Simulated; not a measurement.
# Si47C48: the cost of one run

Method: density functional theory, PAW datasets, plane waves.

### 1 The system as built

95 atoms (47 Si, 48 C); a = 9.234 Å, b = 10.663 Å, c = 10.076 Å, α = 90.00°, β = 90.00°, γ = 90.00°. All atoms were shaken off their sites by about 0.02 Å along each axis. Defect site 1: (0.333, 0.500, 0.500).

Steps to follow: (2) PBEsol relaxation at the single k point (¼, ¼, ¼), on 1 × NVIDIA H100 80GB HBM3 with 4 threads of AMD EPYC 7R13; (3) HSE06 relaxation at the single k point (¼, ¼, ¼), on 1 × NVIDIA H100 80GB HBM3 with 4 threads of AMD EPYC 7R13.

### 2 Relaxing the atoms with PBEsol

Contents of in.yaml:

```yaml
crystal:
  lattice:
    - [9.234204, 0.000000, 0.000000]
    - [0.000000, 10.662740, 0.000000]
    - [0.000000, 0.000000, 10.075947]
  atoms:
    - { symbol: Si, position: [0.002051, 0.999495, 0.504025] }
    - { symbol: Si, position: [0.330995, 0.999185, 0.498480] }
    - { symbol: Si, position: [0.164807, 0.247286, 0.495935] }
    - { symbol: Si, position: [0.997599, 0.500989, 0.501183] }
    - { symbol: Si, position: [0.664630, 0.996185, 0.502371] }
    - { symbol: Si, position: [0.499135, 0.247403, 0.495090] }
    - { symbol: Si, position: [0.163662, 0.747900, 0.499910] }
    - { symbol: Si, position: [0.835027, 0.253227, 0.500352] }
    - { symbol: Si, position: [0.672134, 0.501471, 0.503056] }
    - { symbol: Si, position: [0.501770, 0.749005, 0.502017] }
    - { symbol: Si, position: [0.830287, 0.747652, 0.499881] }
    - { symbol: Si, position: [0.999093, 0.164435, 0.253904] }
    - { symbol: Si, position: [0.329605, 0.167955, 0.249231] }
    - { symbol: Si, position: [0.168489, 0.414815, 0.253329] }
    - { symbol: Si, position: [0.999216, 0.666310, 0.249932] }
    - { symbol: Si, position: [0.667243, 0.168172, 0.248200] }
    - { symbol: Si, position: [0.502590, 0.416928, 0.250812] }
    - { symbol: Si, position: [0.334750, 0.665635, 0.250366] }
    - { symbol: Si, position: [0.167648, 0.916230, 0.247221] }
    - { symbol: Si, position: [0.832064, 0.417333, 0.248094] }
    - { symbol: Si, position: [0.663251, 0.670574, 0.251064] }
    - { symbol: Si, position: [0.498951, 0.915623, 0.252379] }
    - { symbol: Si, position: [0.833710, 0.917808, 0.251143] }
    - { symbol: Si, position: [0.165679, 0.081458, 0.750296] }
    - { symbol: Si, position: [0.000237, 0.332309, 0.747043] }
    - { symbol: Si, position: [0.498206, 0.083655, 0.750117] }
    - { symbol: Si, position: [0.332852, 0.333782, 0.746819] }
    - { symbol: Si, position: [0.166060, 0.582710, 0.749500] }
    - { symbol: Si, position: [0.000328, 0.834175, 0.747822] }
    - { symbol: Si, position: [0.830890, 0.081055, 0.751461] }
    - { symbol: Si, position: [0.661709, 0.334251, 0.750647] }
    - { symbol: Si, position: [0.497538, 0.582621, 0.749015] }
    - { symbol: Si, position: [0.334435, 0.831430, 0.750527] }
    - { symbol: Si, position: [0.834035, 0.582012, 0.752565] }
    - { symbol: Si, position: [0.669724, 0.833920, 0.747096] }
    - { symbol: Si, position: [0.002478, 0.001104, 0.997257] }
    - { symbol: Si, position: [0.328569, 0.000028, 0.002298] }
    - { symbol: Si, position: [0.164595, 0.248912, 0.999459] }
    - { symbol: Si, position: [0.000507, 0.502777, 0.998973] }
    - { symbol: Si, position: [0.666324, 0.000057, 0.003900] }
    - { symbol: Si, position: [0.501160, 0.251049, 0.996604] }
    - { symbol: Si, position: [0.336348, 0.501409, 0.999538] }
    - { symbol: Si, position: [0.166116, 0.750478, 0.000923] }
    - { symbol: Si, position: [0.836567, 0.250318, 0.999542] }
    - { symbol: Si, position: [0.667880, 0.497842, 0.000192] }
    - { symbol: Si, position: [0.496110, 0.748441, 0.997650] }
    - { symbol: Si, position: [0.832673, 0.750375, 0.000793] }
    - { symbol: C, position: [0.001356, 0.000727, 0.187916] }
    - { symbol: C, position: [0.337371, 0.997315, 0.184392] }
    - { symbol: C, position: [0.168343, 0.251836, 0.188641] }
    - { symbol: C, position: [0.000527, 0.502531, 0.187784] }
    - { symbol: C, position: [0.665615, 0.998073, 0.188045] }
    - { symbol: C, position: [0.504865, 0.248905, 0.190022] }
    - { symbol: C, position: [0.335447, 0.500730, 0.188269] }
    - { symbol: C, position: [0.166453, 0.750870, 0.188323] }
    - { symbol: C, position: [0.837221, 0.248152, 0.185592] }
    - { symbol: C, position: [0.668503, 0.502442, 0.187255] }
    - { symbol: C, position: [0.499318, 0.751982, 0.187528] }
    - { symbol: C, position: [0.833118, 0.748604, 0.187483] }
    - { symbol: C, position: [0.992171, 0.002349, 0.692522] }
    - { symbol: C, position: [0.334225, 0.002460, 0.687370] }
    - { symbol: C, position: [0.169398, 0.246934, 0.689639] }
    - { symbol: C, position: [0.000113, 0.502048, 0.689508] }
    - { symbol: C, position: [0.664446, 0.994696, 0.687146] }
    - { symbol: C, position: [0.501413, 0.247846, 0.688606] }
    - { symbol: C, position: [0.334803, 0.500863, 0.685647] }
    - { symbol: C, position: [0.165259, 0.747442, 0.687016] }
    - { symbol: C, position: [0.832681, 0.249042, 0.688324] }
    - { symbol: C, position: [0.665409, 0.498837, 0.690687] }
    - { symbol: C, position: [0.496872, 0.750547, 0.688477] }
    - { symbol: C, position: [0.834775, 0.750142, 0.685647] }
    - { symbol: C, position: [0.004166, 0.164190, 0.440498] }
    - { symbol: C, position: [0.333027, 0.165369, 0.436718] }
    - { symbol: C, position: [0.167161, 0.415009, 0.436665] }
    - { symbol: C, position: [0.997085, 0.666413, 0.436143] }
    - { symbol: C, position: [0.666424, 0.168928, 0.436864] }
    - { symbol: C, position: [0.500424, 0.416181, 0.438975] }
    - { symbol: C, position: [0.333843, 0.666458, 0.439145] }
    - { symbol: C, position: [0.167787, 0.919092, 0.439878] }
    - { symbol: C, position: [0.833130, 0.417164, 0.434692] }
    - { symbol: C, position: [0.662599, 0.667625, 0.441985] }
    - { symbol: C, position: [0.498905, 0.916633, 0.439610] }
    - { symbol: C, position: [0.831681, 0.915585, 0.437246] }
    - { symbol: C, position: [0.167884, 0.082454, 0.938885] }
    - { symbol: C, position: [0.003390, 0.334723, 0.941264] }
    - { symbol: C, position: [0.495531, 0.080705, 0.940431] }
    - { symbol: C, position: [0.332285, 0.333510, 0.937978] }
    - { symbol: C, position: [0.165183, 0.584305, 0.938453] }
    - { symbol: C, position: [0.000640, 0.834794, 0.935038] }
    - { symbol: C, position: [0.832697, 0.086622, 0.939517] }
    - { symbol: C, position: [0.665509, 0.330416, 0.934556] }
    - { symbol: C, position: [0.501892, 0.582384, 0.936134] }
    - { symbol: C, position: [0.331505, 0.831394, 0.936029] }
    - { symbol: C, position: [0.837738, 0.585481, 0.934760] }
    - { symbol: C, position: [0.668823, 0.832836, 0.938444] }
  symmetry: { detect: false }
kpoints:
  mp_grid: { grid: [1, 1, 1], shift: [0.25, 0.25, 0.25] }
hamiltonian:
  xc: pbesol
total_charge: -2
scf:
  occupations: { method: fermi_dirac, width: 0.01 }
relax:
  f_tol: 0.03
  max_steps: 80
  escape_saddle: false
  adjacent_minimum: "off"
output:
  forces: true
  eigenvalues: true
  populations: true
  charged_corrections: { epsilon: 9.7 }
```

Command:

```sh
$ dft run in.yaml --threads 4 --pin off --max-ram 42750MiB --runs-dir r --events-out ev --progress --plain --backend cuda --devices 0, --max-vram 37GiB
```

**Question.** How long does this run take on 1 × NVIDIA H100 80GB HBM3 with 4 threads of AMD EPYC 7R13, shared host, and how much memory does it need?

About 9.4 s, with a peak of 1.5 GiB on the host.
